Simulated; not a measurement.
# CsH6: what a guessed cell relaxes into

Aim: relax a trial structure of CsH6 and see where it ends.

Method: DFT PBE, scalar-relativistic, plane waves, PAW.

1 further run of the same task is left out (it didn't finish). Runs told in other sessions of the task aren't counted.

**1. Starting point**

Symmetry: Fm-3m, No. 225, cubic system. The conventional cell has a = 7.358 Å, b = 7.358 Å, c = 7.358 Å, α = 90.00°, β = 90.00°, γ = 90.00°. Cs (site symmetry m-3m) is surrounded by 6 H at 2.66 Å. H (site symmetry 4mm) is surrounded by 4 H at 1.44 Å.

Coordinates:

```
CELL_PARAMETERS angstrom
0.00000 3.67897 3.67897
3.67897 0.00000 3.67897
3.67897 3.67897 0.00000
ATOMIC_POSITIONS crystal
Cs 0.50000 0.50000 0.50000
H 0.86189 0.13811 0.13811
H 0.13811 0.86189 0.86189
H 0.13811 0.86189 0.13811
H 0.86189 0.13811 0.86189
H 0.13811 0.13811 0.86189
H 0.86189 0.86189 0.13811
```

The cell is invented: random cell by space group and Wyckoff sites (Fm-3m, No. 225). Its size is a rough estimate.

**2. Probe: one point on a coarse mesh**

Contents of input.yaml:

```yaml
crystal:
  lattice:
    - [0.0, 3.67896591, 3.67896591]
    - [3.67896591, 0.0, 3.67896591]
    - [3.67896591, 3.67896591, 0.0]
  atoms:
    - { symbol: Cs, position: [0.5, 0.5, 0.5] }
    - { symbol: H, position: [0.86189421, 0.13810579, 0.13810579] }
    - { symbol: H, position: [0.13810579, 0.86189421, 0.86189421] }
    - { symbol: H, position: [0.13810579, 0.86189421, 0.13810579] }
    - { symbol: H, position: [0.86189421, 0.13810579, 0.86189421] }
    - { symbol: H, position: [0.13810579, 0.13810579, 0.86189421] }
    - { symbol: H, position: [0.86189421, 0.86189421, 0.13810579] }
basis:
  ecutwfc: 420
kpoints:
  mp_grid: { grid: [4, 4, 4] }
hamiltonian:
  xc: pbe
scf:
  occupations: { method: gaussian, width: 0.1 }
  lower_state_search: "off"
output:
  forces: true
  stress: true
  eigenvalues: true
```

Launch:

```sh
$ dft run input.yaml --threads 1 --pin off --max-ram 2560MiB --backend cpu --events-out ev --progress --plain --runs-dir out
```

Standard output, shortened:

```text
Warning: RAYON_NUM_THREADS=1 ignored (pool sized by the plan → 1); use --threads N
[...]
Pseudopotentials: kind: paw
Pseudopotential: Cs, paw, valence charge 9, recommended cutoff 420 eV (normal), Cs.paw
Pseudopotential: H, paw, valence charge 1, recommended cutoff 420 eV (normal), H.paw
Functional definition: PBE
[...]
Crystal: 7 atoms, lattice volume = 99.588 Å³
Basis set: ecut = 420 eV, 1917 PW (Γ), exchange–correlation on 72×72×72 points (8 copies of the dense FFT grid, shifted against one another)
Bands: 15, of which v1, the nominal top of the filled ones, is band 8 counted from 1 (7 counted from 0)
Symmetry: 48 space group operations
Space group: Fm-3m (ITA 225), of the structure as read, at distance tolerance 4.6e-5 Å
k-points: 8 of 64
[...]
SCF iter   1: F=—  HF=-5759.409419 eV  |F-HF|=—  |Δ(HF+E_count)|=         —  Δρ=1.49e-2  dr2=5.58e-1  ethr=1.77e-3  ⟨swp⟩=6.1  Hψ=803  notcnv=0
[...]
SCF iter   8: F=-5759.228933 eV  HF=-5759.228933 eV  |F-HF|=1.12e-8  |Δ(HF+E_count)|=   1.36e-7  Δρ=2.72e-6  dr2=2.99e-9  ethr=6.23e-10  ⟨swp⟩=3.9  Hψ=468  notcnv=0
[...]
SCF converged after 8 iterations
Free energy (F): -5759.228933 eV
[...]
E sigma→0 (E₀):  -5759.214567 eV
Entropy (-TS):   -0.028731 eV (-4.104 meV/atom)
Fermi energy:    0.650858 eV
[...]
--- Forces (eV/Å), atoms counted from 1 ---
  atom   1  Cs     0.00000000    -0.00000000    -0.00000000
  atom   2  H     -0.70027193     0.00000000     0.00000000
  atom   3  H      0.70027193    -0.00000000    -0.00000000
  atom   4  H     -0.00000000    -0.70027193    -0.00000000
  atom   5  H      0.00000000     0.70027193     0.00000000
  atom   6  H      0.00000000    -0.00000000    -0.70027193
  atom   7  H      0.00000000    -0.00000000     0.70027193
[...]
--- Stress (GPa, compression-positive) ---
       -0.822961       0.000000      -0.000000
        0.000000      -0.822961      -0.000000
       -0.000000       0.000000      -0.822961
  P = ⅓ Tr σ = -0.8230 GPa (-8.230 kbar)
--- Band table (eV; the first three rows and the last of 8) ---
  k-point 0: bands = ["-19.6811", "-7.3906", "-6.5460", "-6.5460", "-6.5460", "0.8045", "0.8045", "0.8045", "4.2744", "4.2744", "4.8351", "6.0511", "6.0511", "6.0511", "9.3878"]
[...]
```

Run time: 3.2 s. Hardware: 1 thread of Intel Xeon at 2.50GHz (Skylake/Cascade Lake), shared host; peak memory 0.34 GiB.

Read-out: pressure -0.8 GPa, largest force 0.70 eV/Å, gap on this mesh none (metal). A cheap, loose relaxation comes first.

**3. Coarse relaxation**

input.yaml, as its differences from that of step 2:

```diff
@@ -26 +26,6 @@
   eigenvalues: true
+relax:
+  adjacent_minimum: "off"
+  f_tol: 0.04
+  max_steps: 70
+  cell: { stress_tol: 0.4 }
```

Launch:

```sh
$ dft run input.yaml --threads 1 --pin off --max-ram 2560MiB --backend cpu --events-out ev --progress --plain --runs-dir out
```

Standard output:

```text
Warning: RAYON_NUM_THREADS=1 ignored (pool sized by the plan → 1); use --threads N
Engine: dft, x86_64-unknown-linux-gnu
[... 4 set-up lines as earlier in the session ...]
  parameter kappa = 0.804
  parameter beta = 0.06672455060314922
  exchange = pbe_x(kappa = kappa, mu = beta*pi^2/3)
  correlation = pbe_c(beta = beta)
Crystal: 7 atoms, lattice volume = 99.588 Å³
Basis set: ecut = 420 eV, 1917 PW (Γ), exchange–correlation on 72×72×72 points (8 copies of the dense FFT grid, shifted against one another)
Bands: 15, of which v1, the nominal top of the filled ones, is band 8 counted from 1 (7 counted from 0)
[... 2 set-up lines as earlier in the session ...]
k-points: 8 of 64
Non-local potential: Cs, projectors of the file, l = 0: 3, l = 1: 2, l = 2: 2, l = 3: 2
Non-local potential: H, projectors of the file, l = 0: 2, l = 1: 1
PAW form: soft (Blöchl's): semilocal exchange-correlation on the pseudo side does not see the compensation charge
PAW one-centre angular grid: Cs, 194 points (default); XC on 64 Gauss nodes
PAW one-centre angular grid: H, 110 points (default); XC on 64 Gauss nodes
Initial density: superposition of atomic densities (neutral atoms: chi_scale 0, normalization atom), corrected by the library's trained network
Initial wavefunctions: pseudopotential atomic-orbital guess
Functional: x = pbe(κ = 0.804, μ = 0.2195149727645171), c = pbe(β = 0.06672455060314922)
SCF iter   1: F=—  HF=-5759.409419 eV  |F-HF|=—  |Δ(HF+E_count)|=         —  Δρ=1.49e-2  dr2=5.58e-1  ethr=1.77e-3  ⟨swp⟩=6.1  Hψ=803  notcnv=0
preconditioner: auto → LDOS  [metal: Δε(μ)=0.020 eV  Ē_g=10.762 eV  σ=0.100 eV  W_gap=0.11  n_scr=14 (ndim 8)  ℏωp=13.4 eV  f_vac=0.065  D(μ)=6.88/eV (n_scr^D=64)  β→1.0]
SCF iter   2: F=—  HF=-5759.275965 eV  |F-HF|=—  |Δ(HF+E_count)|=   1.33e-1  Δρ=9.12e-3  dr2=2.12e-1  ethr=1.77e-3  ⟨swp⟩=2.0  Hψ=228  notcnv=0  defer=12
SCF iter   3: F=—  HF=-5759.245125 eV  |F-HF|=—  |Δ(HF+E_count)|=   3.08e-2  Δρ=4.08e-3  dr2=4.62e-2  ethr=1.41e-3  ⟨swp⟩=2.2  Hψ=180  notcnv=0  defer=12
SCF iter   4: F=—  HF=-5759.230129 eV  |F-HF|=—  |Δ(HF+E_count)|=   1.50e-2  Δρ=1.54e-3  dr2=5.19e-3  ethr=3.08e-4  ⟨swp⟩=2.4  Hψ=240  notcnv=0  defer=12
SCF iter   5: F=—  HF=-5759.228662 eV  |F-HF|=—  |Δ(HF+E_count)|=   1.47e-3  Δρ=3.90e-4  dr2=1.23e-4  ethr=3.46e-5  ⟨swp⟩=2.2  Hψ=160  notcnv=0  defer=12
SCF iter   6: F=—  HF=-5759.228920 eV  |F-HF|=—  |Δ(HF+E_count)|=   2.58e-4  Δρ=8.72e-5  dr2=5.74e-6  ethr=8.17e-7  ⟨swp⟩=2.1  Hψ=160  notcnv=0  defer=12
SCF iter   7: F=—  HF=-5759.228933 eV  |F-HF|=—  |Δ(HF+E_count)|=   1.27e-5  Δρ=9.60e-6  dr2=9.34e-8  ethr=6.67e-10  ⟨swp⟩=8.9  Hψ=780  notcnv=0
SCF iter   8: F=-5759.228933 eV  HF=-5759.228933 eV  |F-HF|=1.12e-8  |Δ(HF+E_count)|=   1.36e-7  Δρ=2.72e-6  dr2=2.99e-9  ethr=6.23e-10  ⟨swp⟩=3.9  Hψ=468  notcnv=0
SCF 1 converged in 8 iterations: F = -5759.228933 eV  dr2 = 2.99e-9
relax step   1: F+E_penalty+E_count = -5759.22893320 eV  Δ(F+E_penalty+E_count) = +0.000e0 eV  max|allowed force component| = 7.003e-1 eV/Å  Δτ_max = 0.0000 Å  P = -0.823 GPa  Ω = 99.588 Å³  (8 SCF iters, dr2 threshold 1.00e-7 eV, accepted)
Crystal: 7 atoms, lattice volume = 99.852 Å³
Initial density: handed on by an earlier stage of this run
Initial wavefunctions: those handed on with the density
iter 1 solved again at ethr=2.34e-3 eV; its pass at ethr=3.10e-3 eV (dr2=3.51e-1 eV) is discarded
SCF iter   1: F=—  HF=-5758.788897 eV  |F-HF|=—  |Δ(HF+E_count)|=         —  Δρ=1.61e-2  dr2=3.56e-1  ethr=2.34e-3  ⟨swp⟩=1.0  Hψ=974  notcnv=0
preconditioner: auto → LDOS  [metal: Δε(μ)=0.020 eV  Ē_g=11.725 eV  σ=0.100 eV  W_gap=0.11  n_scr=14 (ndim 8)  ℏωp=13.4 eV  f_vac=0.070  D(μ)=7.47/eV (n_scr^D=64)  β→1.0]
SCF iter   2: F=—  HF=-5758.670291 eV  |F-HF|=—  |Δ(HF+E_count)|=   1.19e-1  Δρ=8.40e-3  dr2=1.16e-1  ethr=2.34e-3  ⟨swp⟩=2.0  Hψ=176  notcnv=0
SCF iter   3: F=—  HF=-5758.670476 eV  |F-HF|=—  |Δ(HF+E_count)|=   1.85e-4  Δρ=3.20e-3  dr2=2.07e-2  ethr=7.75e-4  ⟨swp⟩=2.2  Hψ=209  notcnv=0  defer=1
SCF iter   4: F=—  HF=-5758.672300 eV  |F-HF|=—  |Δ(HF+E_count)|=   1.82e-3  Δρ=9.49e-4  dr2=1.84e-3  ethr=1.38e-4  ⟨swp⟩=2.1  Hψ=248  notcnv=0  defer=11
SCF iter   5: F=—  HF=-5758.672224 eV  |F-HF|=—  |Δ(HF+E_count)|=   7.61e-5  Δρ=3.53e-4  dr2=9.92e-5  ethr=1.23e-5  ⟨swp⟩=2.2  Hψ=161  notcnv=0  defer=11
SCF iter   6: F=—  HF=-5758.672332 eV  |F-HF|=—  |Δ(HF+E_count)|=   1.07e-4  Δρ=8.63e-5  dr2=4.95e-6  ethr=6.62e-7  ⟨swp⟩=2.9  Hψ=166  notcnv=0  defer=11
SCF iter   7: F=-5758.672336 eV  HF=-5758.672336 eV  |F-HF|=1.73e-7  |Δ(HF+E_count)|=   4.64e-6  Δρ=1.62e-5  dr2=2.04e-7  ethr=4.67e-9  ⟨swp⟩=9.6  Hψ=657  notcnv=0
SCF 2 converged in 7 iterations: F = -5758.672336 eV  dr2 = 2.04e-7
relax step   2: F+E_penalty+E_count = -5758.67233642 eV  Δ(F+E_penalty+E_count) = +5.566e-1 eV  max|allowed force component| = 2.217e0 eV/Å  Δτ_max = 0.1950 Å  P = +5.717 GPa  Ω = 99.852 Å³  energy of the carried Pulay correction = -1.892e-4 eV  (7 SCF iters, dr2 threshold 7.00e-7 eV, rejected (line search))
Crystal: 7 atoms, lattice volume = 102.586 Å³
Basis set: ecut = 420 eV, 1989 PW (Γ), exchange–correlation on 72×72×72 points (8 copies of the dense FFT grid, shifted against one another)
iter 1 solved again at ethr=1.53e-3 eV; its pass at ethr=3.10e-3 eV (dr2=2.30e-1 eV) is discarded
SCF iter   1: F=—  HF=-5759.453954 eV  |F-HF|=—  |Δ(HF+E_count)|=         —  Δρ=1.23e-2  dr2=2.32e-1  ethr=1.53e-3  ⟨swp⟩=1.0  Hψ=930  notcnv=0
preconditioner: auto → LDOS  [metal: Δε(μ)=0.045 eV  Ē_g=10.716 eV  σ=0.100 eV  W_gap=0.25  n_scr=14 (ndim 8)  ℏωp=13.2 eV  f_vac=0.069  D(μ)=5.12/eV (n_scr^D=58)  β→1.0]
SCF iter   2: F=—  HF=-5759.375817 eV  |F-HF|=—  |Δ(HF+E_count)|=   7.81e-2  Δρ=4.73e-3  dr2=3.94e-2  ethr=1.53e-3  ⟨swp⟩=2.6  Hψ=211  notcnv=0
SCF iter   3: F=—  HF=-5759.379725 eV  |F-HF|=—  |Δ(HF+E_count)|=   3.91e-3  Δρ=1.63e-3  dr2=7.12e-3  ethr=2.62e-4  ⟨swp⟩=2.0  Hψ=206  notcnv=0  defer=2
SCF iter   4: F=—  HF=-5759.378346 eV  |F-HF|=—  |Δ(HF+E_count)|=   1.38e-3  Δρ=6.37e-4  dr2=7.57e-4  ethr=4.75e-5  ⟨swp⟩=2.0  Hψ=170  notcnv=0  defer=3
SCF iter   5: F=—  HF=-5759.378220 eV  |F-HF|=—  |Δ(HF+E_count)|=   1.25e-4  Δρ=1.37e-4  dr2=1.53e-5  ethr=5.05e-6  ⟨swp⟩=2.2  Hψ=207  notcnv=0  defer=3
SCF iter   6: F=—  HF=-5759.378240 eV  |F-HF|=—  |Δ(HF+E_count)|=   1.95e-5  Δρ=3.93e-5  dr2=1.19e-6  ethr=1.02e-7  ⟨swp⟩=2.4  Hψ=160  notcnv=0  defer=3
SCF iter   7: F=—  HF=-5759.378243 eV  |F-HF|=—  |Δ(HF+E_count)|=   3.13e-6  Δρ=6.56e-6  dr2=3.49e-8  ethr=7.92e-9  ⟨swp⟩=2.0  Hψ=159  notcnv=0  defer=3
SCF iter   8: F=-5759.378243 eV  HF=-5759.378243 eV  |F-HF|=1.35e-9  |Δ(HF+E_count)|=   7.50e-8  Δρ=1.46e-6  dr2=1.95e-9  ethr=2.99e-11  ⟨swp⟩=8.6  Hψ=648  notcnv=0
SCF 3 converged in 8 iterations: F = -5759.378243 eV  dr2 = 1.95e-9
relax step   3: F+E_penalty+E_count = -5759.37824322 eV  Δ(F+E_penalty+E_count) = -1.493e-1 eV  max|allowed force component| = 2.783e-1 eV/Å  Δτ_max = 0.0536 Å  P = -0.157 GPa  Ω = 102.586 Å³  energy of the carried Pulay correction = -2.117e-3 eV  (8 SCF iters, accepted)
Crystal: 7 atoms, lattice volume = 106.419 Å³
Basis set: ecut = 420 eV, 2085 PW (Γ), exchange–correlation on 72×72×72 points (8 copies of the dense FFT grid, shifted against one another)
iter 1 solved again at ethr=2.15e-5 eV; its pass at ethr=3.10e-3 eV (dr2=3.22e-3 eV) is discarded
SCF iter   1: F=—  HF=-5759.403467 eV  |F-HF|=—  |Δ(HF+E_count)|=         —  Δρ=1.84e-3  dr2=3.68e-3  ethr=2.15e-5  ⟨swp⟩=2.0  Hψ=889  notcnv=0
preconditioner: auto → LDOS  [metal: Δε(μ)=0.040 eV  Ē_g=10.897 eV  σ=0.100 eV  W_gap=0.23  n_scr=14 (ndim 8)  ℏωp=13.0 eV  f_vac=0.077  D(μ)=6.23/eV (n_scr^D=58)  β→1.0]
SCF iter   2: F=—  HF=-5759.402316 eV  |F-HF|=—  |Δ(HF+E_count)|=   1.15e-3  Δρ=7.04e-4  dr2=3.90e-4  ethr=2.15e-5  ⟨swp⟩=2.5  Hψ=192  notcnv=0
SCF iter   3: F=—  HF=-5759.402945 eV  |F-HF|=—  |Δ(HF+E_count)|=   6.29e-4  Δρ=2.10e-4  dr2=2.94e-5  ethr=2.60e-6  ⟨swp⟩=2.0  Hψ=205  notcnv=0
SCF iter   4: F=—  HF=-5759.402993 eV  |F-HF|=—  |Δ(HF+E_count)|=   4.81e-5  Δρ=3.16e-5  dr2=1.08e-6  ethr=1.96e-7  ⟨swp⟩=2.0  Hψ=166  notcnv=0
SCF iter   5: F=-5759.402994 eV  HF=-5759.402994 eV  |F-HF|=7.62e-8  |Δ(HF+E_count)|=   1.20e-6  Δρ=8.41e-6  dr2=1.67e-7  ethr=4.67e-9  ⟨swp⟩=6.4  Hψ=573  notcnv=0
SCF 4 converged in 5 iterations: F = -5759.402994 eV  dr2 = 1.67e-7
relax step   4: F+E_penalty+E_count = -5759.40299403 eV  Δ(F+E_penalty+E_count) = -2.475e-2 eV  max|allowed force component| = 8.294e-2 eV/Å  Δτ_max = 0.0409 Å  P = +0.337 GPa  Ω = 106.419 Å³  energy of the carried Pulay correction = -4.733e-3 eV  (5 SCF iters, dr2 threshold 7.00e-7 eV, accepted)
Crystal: 7 atoms, lattice volume = 107.366 Å³
iter 1 solved again at ethr=3.75e-6 eV; its pass at ethr=3.10e-3 eV (dr2=5.62e-4 eV) is discarded
SCF iter   1: F=—  HF=-5759.404927 eV  |F-HF|=—  |Δ(HF+E_count)|=         —  Δρ=5.86e-4  dr2=6.51e-4  ethr=3.75e-6  ⟨swp⟩=2.0  Hψ=816  notcnv=0
preconditioner: auto → LDOS  [metal: Δε(μ)=0.043 eV  Ē_g=10.823 eV  σ=0.100 eV  W_gap=0.24  n_scr=14 (ndim 8)  ℏωp=12.9 eV  f_vac=0.073  D(μ)=6.20/eV (n_scr^D=58)  β→1.0]
SCF iter   2: F=—  HF=-5759.404735 eV  |F-HF|=—  |Δ(HF+E_count)|=   1.93e-4  Δρ=2.85e-4  dr2=2.01e-4  ethr=3.75e-6  ⟨swp⟩=1.5  Hψ=148  notcnv=0
SCF iter   3: F=—  HF=-5759.404721 eV  |F-HF|=—  |Δ(HF+E_count)|=   1.43e-5  Δρ=9.44e-5  dr2=2.84e-5  ethr=1.34e-6  ⟨swp⟩=1.8  Hψ=135  notcnv=0
SCF iter   4: F=—  HF=-5759.404713 eV  |F-HF|=—  |Δ(HF+E_count)|=   7.25e-6  Δρ=3.10e-5  dr2=1.57e-6  ethr=1.89e-7  ⟨swp⟩=2.1  Hψ=150  notcnv=0
SCF iter   5: F=-5759.404714 eV  HF=-5759.404714 eV  |F-HF|=5.40e-8  |Δ(HF+E_count)|=   4.23e-7  Δρ=6.10e-6  dr2=2.64e-8  ethr=2.87e-9  ⟨swp⟩=6.2  Hψ=612  notcnv=0
SCF 5 converged in 5 iterations: F = -5759.404714 eV  dr2 = 2.64e-8
relax step   5: F+E_penalty+E_count = -5759.40471377 eV  Δ(F+E_penalty+E_count) = -1.720e-3 eV  max|allowed force component| = 1.491e-3 eV/Å  Δτ_max = 0.0044 Å  P = +0.073 GPa  Ω = 107.366 Å³  energy of the carried Pulay correction = -5.365e-3 eV  (5 SCF iters, dr2 threshold 4.30e-7 eV, accepted)
Initial wavefunctions: pseudopotential atomic-orbital guess (no wavefunctions were taken with the density)
iter 1 solved again at ethr=6.72e-7 eV; its pass at ethr=3.10e-3 eV (dr2=1.01e-4 eV) is discarded
SCF iter   1: F=—  HF=-5759.407229 eV  |F-HF|=—  |Δ(HF+E_count)|=         —  Δρ=2.91e-4  dr2=6.53e-6  ethr=6.72e-7  ⟨swp⟩=2.0  Hψ=1070  notcnv=0
preconditioner: auto → LDOS  [metal: Δε(μ)=0.043 eV  Ē_g=10.827 eV  σ=0.100 eV  W_gap=0.24  n_scr=14 (ndim 8)  ℏωp=12.9 eV  f_vac=0.073  D(μ)=6.22/eV (n_scr^D=58)  β→1.0]
SCF iter   2: F=—  HF=-5759.410954 eV  |F-HF|=—  |Δ(HF+E_count)|=   3.73e-3  Δρ=1.36e-5  dr2=9.02e-8  ethr=4.35e-8  ⟨swp⟩=2.1  Hψ=176  notcnv=0
SCF iter   3: F=—  HF=-5759.410955 eV  |F-HF|=—  |Δ(HF+E_count)|=   8.74e-7  Δρ=3.98e-6  dr2=2.16e-8  ethr=2.99e-11  ⟨swp⟩=7.1  Hψ=625  notcnv=0
SCF iter   4: F=—  HF=-5759.410955 eV  |F-HF|=—  |Δ(HF+E_count)|=   3.48e-8  Δρ=1.27e-6  dr2=4.69e-9  ethr=1.44e-10  ⟨swp⟩=2.2  Hψ=171  notcnv=0
SCF iter   5: F=-5759.410955 eV  HF=-5759.410955 eV  |F-HF|=7.99e-10  |Δ(HF+E_count)|=   2.23e-9  Δρ=5.09e-7  dr2=3.10e-10  ethr=2.99e-11  ⟨swp⟩=4.0  Hψ=322  notcnv=0
SCF 6 converged in 5 iterations: F = -5759.410955 eV  dr2 = 3.10e-10
relax step   6: F+E_penalty+E_count = -5759.41095530 eV  Δ(F+E_penalty+E_count) = -6.242e-3 eV  max|allowed force component| = 3.180e-3 eV/Å  Δτ_max = 0.0000 Å  P = +0.105 GPa  Ω = 107.366 Å³  stress off target by 1.05e-1 GPa  SCF on the basis re-selected at this cell (its energy is not comparable with the rows above)  (5 SCF iters)
basis re-selected at this cell: Δ(F+E_penalty+E_count) = -6.242e-3 eV, ΔP = +0.032 GPa vs the last step (what re-selecting the basis moved, of the pressure what is left beyond the Pulay correction that the steps carried, after the strain that the cell walked since its last selection, with what the two solves' SCF thresholds leave and, on support functions, any second-order correction that the steps lacked; it is no measure of the basis error at this ecutwfc). This SCF's stress stands 1.05e-1 GPa from its target on what of the cell is left free (relax.cell.stress_tol is 4.00e-1 GPa) and its largest allowed force component is 3.18e-3 eV/Å (relax.f_tol is 4.00e-2 eV/Å): within both
SCF converged after 5 iterations
Free energy (F): -5759.410955 eV
Harris-Foulkes:  -5759.410955 eV  (|F-HF|=7.99e-10)
Internal energy: -5759.379845 eV  (E = F + TS)
E sigma→0 (E₀):  -5759.395400 eV
Entropy (-TS):   -0.031110 eV (-4.444 meV/atom)
Fermi energy:    0.188257 eV
--- Per-component energies (eV) ---
  E_band       = -100.291555
  E_kinetic    = 218.024232
  E_local      = -406.984076  (includes V_loc(G=0)·N_el)
  E_nonlocal   = 37.671249
  E_hartree    = 133.535467
  E_xc         = -225.289639
  E_vxc        = -192.487641  (∫ρ·V_xc dr)
  E_paw        = -5069.012590  (= ΣΔE_a)
  E_vpaw       = -23.580602  (= ΣTr[D̂ρ^β])
  E_aug_tail   = -0.005616  (compensation charges beyond the density's cutoff)
  E_ewald      = -447.318872
  E_smearing   = -0.031110  (= −TS)
  E_closure    = 0.000000  (closes the sum)
  Σ components = -5759.410955   (vs F -5759.410955, Δ=0.00e0)
--- Forces (eV/Å), atoms counted from 1 ---
  atom   1  Cs     0.00000000    -0.00000000    -0.00000000
  atom   2  H      0.00317993    -0.00000000    -0.00000000
  atom   3  H     -0.00317993     0.00000000     0.00000000
  atom   4  H      0.00000000     0.00317993     0.00000000
  atom   5  H      0.00000000    -0.00317993     0.00000000
  atom   6  H     -0.00000000    -0.00000000     0.00317993
  atom   7  H      0.00000000     0.00000000    -0.00317993
  max |Σ_I F_I| component: 1.45e-19 eV/Å
--- Stress (GPa, compression-positive) ---
        0.105425      -0.000000      -0.000000
       -0.000000       0.105425      -0.000000
       -0.000000      -0.000000       0.105425
  P = ⅓ Tr σ = 0.1054 GPa (1.054 kbar)
--- Band table (eV; the first three rows and the last of 8) ---
  k-point 0: bands = ["-20.1457", "-8.6951", "-6.9679", "-6.9679", "-6.9679", "0.3515", "0.3515", "0.3515", "3.9062", "4.5455", "4.5455", "5.7222", "5.7222", "5.7222", "8.9219"]
  k-point 1: bands = ["-20.1398", "-8.8187", "-6.9699", "-6.9699", "-6.8167", "-0.2081", "0.0459", "0.0459", "5.0933", "5.4423", "5.4423", "5.7039", "6.2974", "6.2974", "10.0978"]
  k-point 2: bands = ["-20.1340", "-8.9270", "-6.9717", "-6.9717", "-6.6797", "-0.6251", "-0.2041", "-0.2041", "6.1389", "6.1846", "6.6881", "6.6881", "7.3140", "7.3140", "9.3393"]
  k-point 7: bands = ["-20.1305", "-8.7508", "-7.1187", "-7.1187", "-6.8579", "-0.2811", "0.1628", "0.1628", "5.0800", "5.6859", "5.6859", "5.8717", "7.4940", "8.3829", "9.2289"]
--- Relaxed structure (5 steps of the walk, 4 accepted, 1 SCFs on fresh bases) ---
  F+E_penalty+E_count = -5759.41095530 eV   max|allowed force component| = 3.180e-3 eV/Å   (the final SCF, on the basis selected at the relaxed cell)
  cell:  # Å, volume = 107.3655 Å³
    - [2.0381488131582358e-34, 3.772346845600213, 3.772346845600213]
    - [3.772346845600213, 1.1719355675659856e-33, 3.772346845600213]
    - [3.772346845600213, 3.772346845600213, 1.528611609868676e-34]
  atoms:
    - { symbol: Cs, position: [0.49999999999999994, 0.49999999999999994, 0.49999999999999994] }
    - { symbol: H, position: [0.8741346059704751, 0.12586539402952485, 0.12586539402952485] }
    - { symbol: H, position: [0.1258653940295249, 0.874134605970475, 0.8741346059704749] }
    - { symbol: H, position: [0.12586539402952485, 0.8741346059704751, 0.12586539402952485] }
    - { symbol: H, position: [0.874134605970475, 0.1258653940295249, 0.8741346059704749] }
    - { symbol: H, position: [0.12586539402952485, 0.12586539402952485, 0.8741346059704751] }
    - { symbol: H, position: [0.874134605970475, 0.874134605970475, 0.1258653940295249] }
```

Run time: 16 s. Hardware: 1 thread of Intel Xeon at 2.50GHz (Skylake/Cascade Lake), shared host; peak memory 0.36 GiB.

The steps of the relaxation:

```csv
step,energy from step 1 (eV/cell),largest force component (eV/Å),pressure (GPa),volume (Å³)
1,0.0000,0.7003,-0.82,99.59
2,0.5566,2.2172,5.72,99.85
3,-0.1493,0.2783,-0.16,102.59
4,-0.1741,0.0829,0.34,106.42
5,-0.1758,0.0015,0.07,107.37
6,-0.1820,0.0032,0.11,107.37
```

Step 1 is the start. Step 6 repeats the geometry before it on a plane-wave basis chosen anew for that cell, so its energy need not be comparable with the rows above. Step 2 was tried and not accepted.

Lengths and angles in the start's conventional setting:

|  | before | after | change |
| --- | --- | --- | --- |
| a (Å) | 7.358 | 7.545 | +2.5 % |
| b (Å) | 7.358 | 7.545 | +2.5 % |
| c (Å) | 7.358 | 7.545 | +2.5 % |
| volume (Å³/atom) | 14.23 | 15.34 | +7.8 % |
| shortest distance (Å) | 1.437 | 1.343 | -6.5 % |
| space group (0.01 Å) | Fm-3m | Fm-3m | same |

The run keeps the 48 symmetry operations of the start, so it could not have lowered the symmetry.

(Part 1 of 2 ends here.)
